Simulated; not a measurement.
# ZrC4: from a guess to a relaxed structure, part 2 of 3

Aim: relax a trial structure of ZrC4 and see where it ends.

DFT PBE, scalar-relativistic, plane waves, PAW. The steps go on from the part before.

**4. Spin check on a coarse mesh**

Input file input.yaml:

```yaml
crystal:
  lattice:
    - [-2.6824966116, 2.6824966116, 1.723547012]
    - [2.6824966116, -2.6824966116, 1.723547012]
    - [2.6824966116, 2.6824966116, -1.723547012]
  atoms:
    - { symbol: Zr, position: [0.0, 0.0, 0.0], spin: 1.0 }
    - { symbol: C, position: [0.576513699, 0.1101975452, 0.6867112442] }
    - { symbol: C, position: [0.8898024548, 0.576513699, 0.4663161538] }
    - { symbol: C, position: [0.423486301, 0.8898024548, 0.3132887558] }
    - { symbol: C, position: [0.1101975452, 0.423486301, 0.5336838462] }
basis:
  ecutwfc: 420
kpoints:
  mp_grid: { grid: [6, 6, 6] }
hamiltonian:
  xc: pbe
scf:
  occupations: { method: gaussian, width: 0.1 }
  lower_state_search: "off"
output:
  forces: true
  stress: true
  eigenvalues: true
  populations: true
magnetization:
  spin_polarized: true
```

Command:

```console
$ dft run input.yaml --threads 1 --pin off --max-ram 2048MiB --backend cpu --events-out ev --progress --plain --runs-dir out
```

The log of the run (excerpt; [...] marks lines left out):

```text
[...]
SCF converged after 14 iterations
Magnetization: 0.0000 μB (14.0000 up, 14.0000 down)
Absolute magnetization: 0.0000 μB (∫|ρ↑−ρ↓|, with the PAW one-centre terms)
Spin contamination: 0.0000 ħ² per cell (⟨S²⟩ above its minimum at these occupations)
[...]
--- Löwdin populations: 5 sites ---
  site symbol       q [e]    m [muB]
     0     Zr     10.9803     0.0000
     1      C      4.2186     0.0000
     2      C      4.2186     0.0000
     3      C      4.2186     0.0000
     4      C      4.2186     0.0000
  spilling = 0.005186 (of n_electrons = 28.000000)
```

Wall time 8.2 s (1 thread of Intel Xeon Platinum 8488C (Sapphire Rapids), shared host); peak memory 0.41 GiB.

By site:

| atom | Löwdin electrons |
| --- | --- |
| Zr1 | 10.98 |
| C2 | 4.22 |
| C3 | 4.22 |
| C4 | 4.22 |
| C5 | 4.22 |

The same cell is solved with trial moments on Zr. The largest site moment that stays is 0.00 μB and the cell's total 0.00 μB. The workflow keeps spin only above 0.25 μB on a site, so the next run goes without spin.

**5. Full relaxation**

The end of the coarse run is made exact in the group found at a tolerance of 0.06 Å and reduced to its primitive cell.

Edit input.yaml of step 4 so:

```diff
@@ -6,3 +6,3 @@
   atoms:
-    - { symbol: Zr, position: [0.0, 0.0, 0.0], spin: 1.0 }
+    - { symbol: Zr, position: [0.0, 0.0, 0.0] }
     - { symbol: C, position: [0.576513699, 0.1101975452, 0.6867112442] }
@@ -14,3 +14,3 @@
 kpoints:
-  mp_grid: { grid: [6, 6, 6] }
+  mp_grid: { grid: [14, 14, 14] }
 hamiltonian:
@@ -19,3 +19,2 @@
   occupations: { method: gaussian, width: 0.1 }
-  lower_state_search: "off"
 output:
@@ -24,4 +23,6 @@
   eigenvalues: true
-  populations: true
-magnetization:
-  spin_polarized: true
+relax:
+  adjacent_minimum: "off"
+  f_tol: 0.01
+  max_steps: 80
+  cell: { stress_tol: 0.05 }
```

Command:

```console
$ dft run input.yaml --threads 1 --pin off --max-ram 2048MiB --backend cpu --events-out ev --progress --plain --runs-dir out
```

The log of the run:

```text
Warning: RAYON_NUM_THREADS=1 ignored (pool sized by the plan → 1); use --threads N
[... 9 set-up lines as earlier in the session ...]
Crystal: 5 atoms, lattice volume = 49.609 Å³
Basis set: ecut = 420 eV, 965 PW (Γ), exchange–correlation on 60×60×60 points (8 copies of the dense FFT grid, shifted against one another)
Bands: 19, of which v1, the nominal top of the filled ones, is band 14 counted from 1 (13 counted from 0)
[... 1 set-up line as earlier in the session ...]
Space group: I4/m (ITA 87), of the structure as read, at distance tolerance 3.7e-5 Å
k-points: 376 of 2744
[... 8 set-up lines as earlier in the session ...]
SCF iter   1: F=—  HF=-5179.347720 eV  |F-HF|=—  |Δ(HF+E_count)|=         —  Δρ=1.35e-2  dr2=1.09e-1  ethr=1.77e-3  ⟨swp⟩=4.7  Hψ=32373  notcnv=0
preconditioner: auto → Kerker (q_TF=auto, 2.480 Å⁻¹)  [metal: Δε(μ)=0.007 eV  Ē_g=9.191 eV  σ=0.100 eV  W_gap=0.04  n_scr=16 (ndim 8)  ℏωp=23.6 eV  f_vac=0.000  D(μ)=1.82/eV (n_scr^D=16)]
SCF iter   2: F=—  HF=-5179.332045 eV  |F-HF|=—  |Δ(HF+E_count)|=   1.57e-2  Δρ=6.56e-3  dr2=1.38e-2  ethr=3.90e-4  ⟨swp⟩=1.0  Hψ=10169  notcnv=0  defer=2
SCF iter   3: F=—  HF=-5179.332047 eV  |F-HF|=—  |Δ(HF+E_count)|=   2.03e-6  Δρ=2.22e-3  dr2=1.35e-3  ethr=4.92e-5  ⟨swp⟩=1.8  Hψ=7736  notcnv=0  defer=2
SCF iter   4: F=—  HF=-5179.332229 eV  |F-HF|=—  |Δ(HF+E_count)|=   1.81e-4  Δρ=2.71e-4  dr2=4.38e-5  ethr=4.81e-6  ⟨swp⟩=1.8  Hψ=10480  notcnv=0  defer=2
SCF iter   5: F=—  HF=-5179.332226 eV  |F-HF|=—  |Δ(HF+E_count)|=   2.24e-6  Δρ=5.50e-5  dr2=1.25e-6  ethr=1.56e-7  ⟨swp⟩=2.6  Hψ=11255  notcnv=0  defer=12
SCF iter   6: F=-5179.332226 eV  HF=-5179.332226 eV  |F-HF|=9.82e-11  |Δ(HF+E_count)|=   1.08e-7  Δρ=1.20e-5  dr2=6.72e-8  ethr=3.57e-10  ⟨swp⟩=7.7  Hψ=33269  notcnv=0
SCF 1 converged in 6 iterations: F = -5179.332226 eV  dr2 = 6.72e-8
relax step   1: F+E_penalty+E_count = -5179.33222641 eV  Δ(F+E_penalty+E_count) = +0.000e0 eV  max|allowed force component| = 1.514e-1 eV/Å  Δτ_max = 0.0000 Å  P = -0.176 GPa  Ω = 49.609 Å³  (6 SCF iters, dr2 threshold 1.00e-7 eV, accepted)
Crystal: 5 atoms, lattice volume = 49.909 Å³
[... 2 set-up lines as earlier in the session ...]
iter 1 solved again at ethr=2.67e-5 eV; its pass at ethr=3.10e-3 eV (dr2=7.48e-3 eV) is discarded
SCF iter   1: F=—  HF=-5179.347974 eV  |F-HF|=—  |Δ(HF+E_count)|=         —  Δρ=3.86e-3  dr2=7.56e-3  ethr=2.67e-5  ⟨swp⟩=1.5  Hψ=46807  notcnv=0
preconditioner: auto → Kerker (q_TF=auto, 2.478 Å⁻¹)  [metal: Δε(μ)=0.004 eV  Ē_g=9.079 eV  σ=0.100 eV  W_gap=0.02  n_scr=16 (ndim 8)  ℏωp=23.5 eV  f_vac=0.000  D(μ)=1.23/eV (n_scr^D=4)]
SCF iter   2: F=—  HF=-5179.346661 eV  |F-HF|=—  |Δ(HF+E_count)|=   1.31e-3  Δρ=1.89e-3  dr2=1.14e-3  ethr=2.67e-5  ⟨swp⟩=1.9  Hψ=8643  notcnv=0
SCF iter   3: F=—  HF=-5179.346447 eV  |F-HF|=—  |Δ(HF+E_count)|=   2.14e-4  Δρ=4.38e-4  dr2=5.60e-5  ethr=4.06e-6  ⟨swp⟩=2.1  Hψ=10718  notcnv=0
SCF iter   4: F=—  HF=-5179.346440 eV  |F-HF|=—  |Δ(HF+E_count)|=   7.72e-6  Δρ=7.91e-5  dr2=2.02e-6  ethr=2.00e-7  ⟨swp⟩=2.0  Hψ=10912  notcnv=0
SCF iter   5: F=-5179.346440 eV  HF=-5179.346440 eV  |F-HF|=2.29e-8  |Δ(HF+E_count)|=   6.14e-7  Δρ=1.22e-5  dr2=8.29e-8  ethr=1.79e-9  ⟨swp⟩=5.1  Hψ=31066  notcnv=0
SCF 2 converged in 5 iterations: F = -5179.346440 eV  dr2 = 8.29e-8
relax step   2: F+E_penalty+E_count = -5179.34644019 eV  Δ(F+E_penalty+E_count) = -1.421e-2 eV  max|allowed force component| = 1.507e-1 eV/Å  Δτ_max = 0.0163 Å  P = -1.303 GPa  Ω = 49.909 Å³  energy of the carried Pulay correction = -6.581e-4 eV  (5 SCF iters, dr2 threshold 5.00e-7 eV, accepted)
Crystal: 5 atoms, lattice volume = 49.244 Å³
Basis set: ecut = 420 eV, 949 PW (Γ), exchange–correlation on 60×60×60 points (8 copies of the dense FFT grid, shifted against one another)
iter 1 solved again at ethr=2.50e-5 eV; its pass at ethr=3.10e-3 eV (dr2=6.99e-3 eV) is discarded
SCF iter   1: F=—  HF=-5179.353687 eV  |F-HF|=—  |Δ(HF+E_count)|=         —  Δρ=3.84e-3  dr2=6.88e-3  ethr=2.50e-5  ⟨swp⟩=1.2  Hψ=46705  notcnv=0
preconditioner: auto → Kerker (q_TF=auto, 2.483 Å⁻¹)  [metal: Δε(μ)=0.007 eV  Ē_g=9.171 eV  σ=0.100 eV  W_gap=0.04  n_scr=16 (ndim 8)  ℏωp=23.7 eV  f_vac=0.000  D(μ)=1.11/eV (n_scr^D=4)]
SCF iter   2: F=—  HF=-5179.352582 eV  |F-HF|=—  |Δ(HF+E_count)|=   1.11e-3  Δρ=1.89e-3  dr2=1.15e-3  ethr=2.46e-5  ⟨swp⟩=1.5  Hψ=7634  notcnv=0
SCF iter   3: F=—  HF=-5179.352356 eV  |F-HF|=—  |Δ(HF+E_count)|=   2.26e-4  Δρ=4.52e-4  dr2=8.40e-5  ethr=4.11e-6  ⟨swp⟩=1.7  Hψ=8756  notcnv=0
SCF iter   4: F=—  HF=-5179.352339 eV  |F-HF|=—  |Δ(HF+E_count)|=   1.73e-5  Δρ=9.16e-5  dr2=4.11e-6  ethr=3.00e-7  ⟨swp⟩=2.3  Hψ=10329  notcnv=0
SCF iter   5: F=-5179.352339 eV  HF=-5179.352339 eV  |F-HF|=6.35e-8  |Δ(HF+E_count)|=   3.13e-7  Δρ=1.70e-5  dr2=1.59e-7  ethr=1.79e-9  ⟨swp⟩=5.9  Hψ=33385  notcnv=0
SCF 3 converged in 5 iterations: F = -5179.352339 eV  dr2 = 1.59e-7
relax step   3: F+E_penalty+E_count = -5179.35233883 eV  Δ(F+E_penalty+E_count) = -5.899e-3 eV  max|allowed force component| = 1.368e-1 eV/Å  Δτ_max = 0.0101 Å  P = -0.459 GPa  Ω = 49.244 Å³  energy of the carried Pulay correction = +8.073e-4 eV  (5 SCF iters, dr2 threshold 5.00e-7 eV, accepted)
Crystal: 5 atoms, lattice volume = 49.178 Å³
iter 1 solved again at ethr=6.07e-6 eV; its pass at ethr=3.10e-3 eV (dr2=1.70e-3 eV) is discarded
SCF iter   1: F=—  HF=-5179.358264 eV  |F-HF|=—  |Δ(HF+E_count)|=         —  Δρ=2.25e-3  dr2=1.69e-3  ethr=6.07e-6  ⟨swp⟩=2.0  Hψ=46564  notcnv=0
preconditioner: auto → Kerker (q_TF=auto, 2.484 Å⁻¹)  [metal: Δε(μ)=0.014 eV  Ē_g=9.204 eV  σ=0.100 eV  W_gap=0.08  n_scr=16 (ndim 8)  ℏωp=23.7 eV  f_vac=0.000  D(μ)=1.03/eV (n_scr^D=4)]
SCF iter   2: F=—  HF=-5179.358023 eV  |F-HF|=—  |Δ(HF+E_count)|=   2.41e-4  Δρ=1.14e-3  dr2=3.10e-4  ethr=6.03e-6  ⟨swp⟩=1.5  Hψ=7592  notcnv=0
SCF iter   3: F=—  HF=-5179.357974 eV  |F-HF|=—  |Δ(HF+E_count)|=   4.88e-5  Δρ=2.34e-4  dr2=1.62e-5  ethr=1.11e-6  ⟨swp⟩=1.6  Hψ=8803  notcnv=0
SCF iter   4: F=—  HF=-5179.357973 eV  |F-HF|=—  |Δ(HF+E_count)|=   4.78e-7  Δρ=4.33e-5  dr2=6.33e-7  ethr=5.78e-8  ⟨swp⟩=2.2  Hψ=10091  notcnv=0
SCF iter   5: F=-5179.357974 eV  HF=-5179.357974 eV  |F-HF|=7.61e-10  |Δ(HF+E_count)|=   1.88e-7  Δρ=6.25e-6  dr2=1.60e-8  ethr=1.79e-9  ⟨swp⟩=4.9  Hψ=28072  notcnv=0
SCF 4 converged in 5 iterations: F = -5179.357974 eV  dr2 = 1.60e-8
relax step   4: F+E_penalty+E_count = -5179.35797357 eV  Δ(F+E_penalty+E_count) = -5.635e-3 eV  max|allowed force component| = 4.133e-2 eV/Å  Δτ_max = 0.0101 Å  P = -0.099 GPa  Ω = 49.178 Å³  energy of the carried Pulay correction = +9.535e-4 eV  (5 SCF iters, dr2 threshold 5.00e-7 eV, accepted)
Crystal: 5 atoms, lattice volume = 49.048 Å³
iter 1 solved again at ethr=3.88e-7 eV; its pass at ethr=3.10e-3 eV (dr2=1.09e-4 eV) is discarded
SCF iter   1: F=—  HF=-5179.358704 eV  |F-HF|=—  |Δ(HF+E_count)|=         —  Δρ=5.89e-4  dr2=1.12e-4  ethr=3.88e-7  ⟨swp⟩=2.1  Hψ=43148  notcnv=0
preconditioner: auto → Kerker (q_TF=auto, 2.485 Å⁻¹)  [metal: Δε(μ)=0.002 eV  Ē_g=9.207 eV  σ=0.100 eV  W_gap=0.01  n_scr=16 (ndim 8)  ℏωp=23.7 eV  f_vac=0.000  D(μ)=1.04/eV (n_scr^D=4)]
SCF iter   2: F=—  HF=-5179.358674 eV  |F-HF|=—  |Δ(HF+E_count)|=   3.00e-5  Δρ=3.24e-4  dr2=3.86e-5  ethr=3.88e-7  ⟨swp⟩=1.0  Hψ=7144  notcnv=0
SCF iter   3: F=—  HF=-5179.358663 eV  |F-HF|=—  |Δ(HF+E_count)|=   1.13e-5  Δρ=3.98e-5  dr2=7.51e-7  ethr=1.38e-7  ⟨swp⟩=2.4  Hψ=10449  notcnv=0
SCF iter   4: F=-5179.358663 eV  HF=-5179.358663 eV  |F-HF|=1.24e-8  |Δ(HF+E_count)|=   3.92e-8  Δρ=9.62e-6  dr2=4.97e-8  ethr=1.79e-9  ⟨swp⟩=4.7  Hψ=28383  notcnv=0
SCF 5 converged in 4 iterations: F = -5179.358663 eV  dr2 = 4.97e-8
relax step   5: F+E_penalty+E_count = -5179.35866312 eV  Δ(F+E_penalty+E_count) = -6.896e-4 eV  max|allowed force component| = 1.238e-2 eV/Å  Δτ_max = 0.0025 Å  P = +0.060 GPa  Ω = 49.048 Å³  energy of the carried Pulay correction = +1.242e-3 eV  (4 SCF iters, dr2 threshold 5.00e-7 eV, accepted)
Crystal: 5 atoms, lattice volume = 49.008 Å³
iter 1 solved again at ethr=4.65e-7 eV; its pass at ethr=3.10e-3 eV (dr2=1.30e-4 eV) is discarded
SCF iter   1: F=—  HF=-5179.358908 eV  |F-HF|=—  |Δ(HF+E_count)|=         —  Δρ=5.99e-4  dr2=1.28e-4  ethr=4.65e-7  ⟨swp⟩=2.1  Hψ=41422  notcnv=0
preconditioner: auto → Kerker (q_TF=auto, 2.485 Å⁻¹)  [metal: Δε(μ)=0.006 eV  Ē_g=9.212 eV  σ=0.100 eV  W_gap=0.03  n_scr=16 (ndim 8)  ℏωp=23.7 eV  f_vac=0.000  D(μ)=1.05/eV (n_scr^D=4)]
SCF iter   2: F=—  HF=-5179.358882 eV  |F-HF|=—  |Δ(HF+E_count)|=   2.64e-5  Δρ=3.27e-4  dr2=4.18e-5  ethr=4.55e-7  ⟨swp⟩=1.0  Hψ=7144  notcnv=0
SCF iter   3: F=—  HF=-5179.358859 eV  |F-HF|=—  |Δ(HF+E_count)|=   2.22e-5  Δρ=4.25e-5  dr2=8.52e-7  ethr=1.49e-7  ⟨swp⟩=2.4  Hψ=10504  notcnv=0
SCF iter   4: F=—  HF=-5179.358859 eV  |F-HF|=—  |Δ(HF+E_count)|=   6.41e-8  Δρ=1.18e-5  dr2=8.74e-8  ethr=3.04e-9  ⟨swp⟩=2.0  Hψ=10487  notcnv=0
SCF iter   5: F=-5179.358859 eV  HF=-5179.358859 eV  |F-HF|=2.62e-10  |Δ(HF+E_count)|=   4.84e-9  Δρ=2.31e-6  dr2=2.30e-9  ethr=2.47e-10  ⟨swp⟩=4.0  Hψ=23474  notcnv=0
SCF 6 converged in 5 iterations: F = -5179.358859 eV  dr2 = 2.30e-9
relax step   6: F+E_penalty+E_count = -5179.35885935 eV  Δ(F+E_penalty+E_count) = -1.962e-4 eV  max|allowed force component| = 3.474e-4 eV/Å  Δτ_max = 0.0028 Å  P = -0.011 GPa  Ω = 49.008 Å³  energy of the carried Pulay correction = +1.330e-3 eV  (5 SCF iters, dr2 threshold 6.92e-8 eV, accepted)
[... 1 set-up line as earlier in the session ...]
iter 1 solved again at ethr=3.62e-8 eV; its pass at ethr=3.10e-3 eV (dr2=1.01e-5 eV) is discarded
SCF iter   1: F=—  HF=-5179.358490 eV  |F-HF|=—  |Δ(HF+E_count)|=         —  Δρ=5.50e-5  dr2=1.44e-7  ethr=3.62e-8  ⟨swp⟩=3.8  Hψ=52871  notcnv=0
SCF iter   2: F=—  HF=-5179.358481 eV  |F-HF|=—  |Δ(HF+E_count)|=   9.41e-6  Δρ=2.95e-5  dr2=4.13e-8  ethr=5.13e-10  ⟨swp⟩=2.3  Hψ=10784  notcnv=0
SCF iter   3: F=—  HF=-5179.358481 eV  |F-HF|=—  |Δ(HF+E_count)|=   2.95e-7  Δρ=1.00e-6  dr2=2.49e-10  ethr=1.48e-10  ⟨swp⟩=2.0  Hψ=10934  notcnv=0
SCF iter   4: F=-5179.358481 eV  HF=-5179.358481 eV  |F-HF|=1.82e-12  |Δ(HF+E_count)|=  1.22e-10  Δρ=3.34e-7  dr2=4.06e-11  ethr=1.00e-12  ⟨swp⟩=4.9  Hψ=25938  notcnv=0
SCF 7 converged in 4 iterations: F = -5179.358481 eV  dr2 = 4.06e-11
relax step   7: F+E_penalty+E_count = -5179.35848137 eV  Δ(F+E_penalty+E_count) = +3.780e-4 eV  max|allowed force component| = 2.025e-4 eV/Å  Δτ_max = 0.0000 Å  P = -0.020 GPa  Ω = 49.008 Å³  stress off target by 1.88e-1 GPa  SCF on the basis re-selected at this cell (its energy is not comparable with the rows above)  (4 SCF iters)
basis re-selected at this cell: Δ(F+E_penalty+E_count) = +3.780e-4 eV, ΔP = -0.010 GPa vs the last step (what re-selecting the basis moved, of the pressure what is left beyond the Pulay correction that the steps carried, after the strain that the cell walked since its last selection, with what the two solves' SCF thresholds leave and, on support functions, any second-order correction that the steps lacked; it is no measure of the basis error at this ecutwfc). This SCF's stress stands 1.88e-1 GPa from its target on what of the cell is left free (relax.cell.stress_tol is 5.00e-2 GPa) and its largest allowed force component is 2.02e-4 eV/Å (relax.f_tol is 1.00e-2 eV/Å): not within both, so this SCF does not close the relaxation
Crystal: 5 atoms, lattice volume = 49.001 Å³
iter 1 solved again at ethr=7.21e-9 eV; its pass at ethr=3.10e-3 eV (dr2=2.02e-6 eV) is discarded
SCF iter   1: F=—  HF=-5179.358507 eV  |F-HF|=—  |Δ(HF+E_count)|=         —  Δρ=9.12e-5  dr2=2.70e-6  ethr=7.21e-9  ⟨swp⟩=2.5  Hψ=44491  notcnv=0
preconditioner: auto → Kerker (q_TF=auto, 2.485 Å⁻¹)  [metal: Δε(μ)=0.006 eV  Ē_g=9.213 eV  σ=0.100 eV  W_gap=0.03  n_scr=16 (ndim 8)  ℏωp=23.7 eV  f_vac=0.000  D(μ)=1.05/eV (n_scr^D=4)]
SCF iter   2: F=—  HF=-5179.358497 eV  |F-HF|=—  |Δ(HF+E_count)|=   9.63e-6  Δρ=4.87e-5  dr2=7.84e-7  ethr=7.21e-9  ⟨swp⟩=1.2  Hψ=7219  notcnv=0
SCF iter   3: F=-5179.358497 eV  HF=-5179.358497 eV  |F-HF|=2.38e-8  |Δ(HF+E_count)|=   2.27e-7  Δρ=7.69e-6  dr2=4.64e-8  ethr=3.15e-10  ⟨swp⟩=3.0  Hψ=30287  notcnv=0
SCF 8 converged in 3 iterations: F = -5179.358497 eV  dr2 = 4.64e-8
relax step   8: F+E_penalty+E_count = -5179.35849688 eV  Δ(F+E_penalty+E_count) = -1.551e-5 eV  max|allowed force component| = 3.706e-3 eV/Å  Δτ_max = 0.0001 Å  P = -0.027 GPa  Ω = 49.001 Å³  energy of the carried Pulay correction = -2.658e-7 eV  (3 SCF iters, dr2 threshold 8.82e-8 eV, accepted)
iter 1 solved again at ethr=3.57e-8 eV; its pass at ethr=3.10e-3 eV (dr2=9.98e-6 eV) is discarded
SCF iter   1: F=—  HF=-5179.358502 eV  |F-HF|=—  |Δ(HF+E_count)|=         —  Δρ=7.90e-6  dr2=4.69e-8  ethr=3.57e-8  ⟨swp⟩=3.8  Hψ=52903  notcnv=0
SCF iter   2: F=—  HF=-5179.358492 eV  |F-HF|=—  |Δ(HF+E_count)|=   9.58e-6  Δρ=4.94e-6  dr2=1.76e-8  ethr=1.68e-10  ⟨swp⟩=1.9  Hψ=9423  notcnv=0
SCF iter   3: F=—  HF=-5179.358492 eV  |F-HF|=—  |Δ(HF+E_count)|=   3.29e-9  Δρ=1.21e-6  dr2=1.27e-9  ethr=6.28e-11  ⟨swp⟩=1.5  Hψ=8640  notcnv=0
SCF iter   4: F=-5179.358492 eV  HF=-5179.358492 eV  |F-HF|=6.37e-12  |Δ(HF+E_count)|=  1.47e-10  Δρ=3.13e-7  dr2=3.21e-11  ethr=1.00e-12  ⟨swp⟩=3.3  Hψ=31149  notcnv=0
SCF 9 converged in 4 iterations: F = -5179.358492 eV  dr2 = 3.21e-11
relax step   9: F+E_penalty+E_count = -5179.35849232 eV  Δ(F+E_penalty+E_count) = +4.555e-6 eV  max|allowed force component| = 3.789e-3 eV/Å  Δτ_max = 0.0000 Å  P = -0.027 GPa  Ω = 49.001 Å³  stress off target by 2.92e-2 GPa  SCF on the basis re-selected at this cell (its energy is not comparable with the rows above)  (4 SCF iters)
basis re-selected at this cell: Δ(F+E_penalty+E_count) = +4.555e-6 eV, ΔP = +0.000 GPa vs the last step (what re-selecting the basis moved, of the pressure what is left beyond the Pulay correction that the steps carried, after the strain that the cell walked since its last selection, with what the two solves' SCF thresholds leave and, on support functions, any second-order correction that the steps lacked; it is no measure of the basis error at this ecutwfc). This SCF's stress stands 2.92e-2 GPa from its target on what of the cell is left free (relax.cell.stress_tol is 5.00e-2 GPa) and its largest allowed force component is 3.79e-3 eV/Å (relax.f_tol is 1.00e-2 eV/Å): within both
SCF converged after 4 iterations
Free energy (F): -5179.358492 eV
Harris-Foulkes:  -5179.358492 eV  (|F-HF|=6.37e-12)
Internal energy: -5179.353256 eV  (E = F + TS)
E sigma→0 (E₀):  -5179.355874 eV
Entropy (-TS):   -0.005236 eV (-1.047 meV/atom)
Fermi energy:    12.708998 eV
--- Per-component energies (eV) ---
  E_band       = -44.823419
  E_kinetic    = 675.367754
  E_local      = -870.536716  (includes V_loc(G=0)·N_el)
  E_nonlocal   = 188.434278
  E_hartree    = 245.181345
  E_xc         = -352.315216
  E_vxc        = -427.063736  (∫ρ·V_xc dr)
  E_paw        = -3346.533123  (= ΣΔE_a)
  E_vpaw       = -101.387772  (= ΣTr[D̂ρ^β])
  E_aug_tail   = 0.000047  (compensation charges beyond the density's cutoff)
  E_ewald      = -1718.951625
  E_smearing   = -0.005236  (= −TS)
  E_closure    = -0.000000  (closes the sum)
  Σ components = -5179.358492   (vs F -5179.358492, Δ=0.00e0)
--- Forces (eV/Å), atoms counted from 1 ---
  atom   1  Zr     0.00000000    -0.00000000     0.00000000
  atom   2  C     -0.00378874    -0.00338635     0.00000000
  atom   3  C     -0.00338635     0.00378874    -0.00000000
  atom   4  C      0.00378874     0.00338635     0.00000000
  atom   5  C      0.00338635    -0.00378874    -0.00000000
  max |Σ_I F_I| component: 6.94e-18 eV/Å
--- Stress (GPa, compression-positive) ---
       -0.025160       0.000000       0.000000
       -0.000000      -0.025160       0.000000
        0.000000      -0.000000      -0.029186
  P = ⅓ Tr σ = -0.0265 GPa (-0.265 kbar)
--- Band table (eV; the first three rows and the last of 376) ---
  k-point 0: bands = ["-36.8470", "-14.8656", "-14.8656", "-14.6861", "-6.2643", "4.0865", "4.5656", "5.0166", "5.0166", "6.1640", "6.9333", "10.3441", "11.4426", "11.5357", "11.5357", "11.9113", "11.9113", "17.0783", "18.1494"]
  k-point 1: bands = ["-36.8468", "-14.8718", "-14.8649", "-14.6866", "-6.2420", "4.0779", "4.5449", "4.6206", "4.9860", "6.4287", "7.1721", "10.3476", "11.0742", "11.5880", "11.6254", "12.0012", "12.3356", "16.9894", "18.0036"]
  k-point 2: bands = ["-36.8464", "-14.8892", "-14.8630", "-14.6878", "-6.1787", "3.9296", "4.0860", "4.4879", "4.8995", "6.7194", "7.8535", "10.3731", "10.6168", "11.7427", "11.8866", "12.2231", "12.9621", "16.7413", "17.6074"]
  k-point 375: bands = ["-36.8400", "-14.9456", "-14.9456", "-14.7060", "-5.8853", "3.2189", "3.2189", "3.8302", "4.2003", "8.2755", "9.4629", "10.9002", "12.7371", "12.7371", "13.1983", "13.1983", "14.5097", "15.0892", "16.3445"]
--- Relaxed structure (7 steps of the walk, 7 accepted, 2 SCFs on fresh bases) ---
  F+E_penalty+E_count = -5179.35849232 eV   max|allowed force component| = 3.789e-3 eV/Å   (the final SCF, on the basis selected at the relaxed cell)
  cell:  # Å, volume = 49.0012 Å³
    - [-2.6953689915673014, 2.6953689915673014, 1.686203326419313]
    - [2.6953689915673014, -2.6953689915673014, 1.686203326419313]
    - [2.6953689915673014, 2.6953689915673014, -1.686203326419313]
  atoms:
    - { symbol: Zr, position: [8.11510689344408e-21, -4.850118361217939e-20, -4.038607671873524e-20] }
    - { symbol: C, position: [0.5784132539248309, 0.10992931162277704, 0.6883425655476078] }
    - { symbol: C, position: [0.8900706883772227, 0.5784132539248309, 0.46848394230205376] }
    - { symbol: C, position: [0.4215867460751691, 0.8900706883772229, 0.3116574344523921] }
    - { symbol: C, position: [0.10992931162277705, 0.4215867460751691, 0.5315160576979462] }
```

It took 2.7 min on 1 thread of Intel Xeon Platinum 8488C (Sapphire Rapids), shared host; peak memory 0.64 GiB.

Relaxation path:

| step | energy from step 1 (eV/cell) | largest force component (eV/Å) | pressure (GPa) | volume (Å³) |
| --- | --- | --- | --- | --- |
| 1 | 0.0000 | 0.1514 | -0.18 | 49.61 |
| 2 | -0.0142 | 0.1507 | -1.30 | 49.91 |
| 3 | -0.0201 | 0.1368 | -0.46 | 49.24 |
| 4 | -0.0257 | 0.0413 | -0.10 | 49.18 |
| 5 | -0.0264 | 0.0124 | 0.06 | 49.05 |
| 6 | -0.0266 | 0.0003 | -0.01 | 49.01 |
| 7 | -0.0263 | 0.0002 | -0.02 | 49.01 |
| 8 | -0.0263 | 0.0037 | -0.03 | 49.00 |
| 9 | -0.0263 | 0.0038 | -0.03 | 49.00 |

Step 1 is the start. Steps 7, 9 each repeat the geometry before them on a plane-wave basis chosen anew, so the energy can jump there without any move.

Lengths and angles in the start's conventional setting:

|  | before | after | change |
| --- | --- | --- | --- |
| a (Å) | 5.365 | 5.391 | +0.5 % |
| b (Å) | 5.365 | 5.391 | +0.5 % |
| c (Å) | 3.447 | 3.372 | -2.2 % |
| volume (Å³/atom) | 9.92 | 9.80 | -1.2 % |
| shortest distance (Å) | 1.439 | 1.456 | +1.1 % |
| space group (0.01 Å) | I4/m | I4/m | same |

The run keeps the 8 symmetry operations of the start, so it could not have lowered the symmetry.

[end of part 2 of 3]
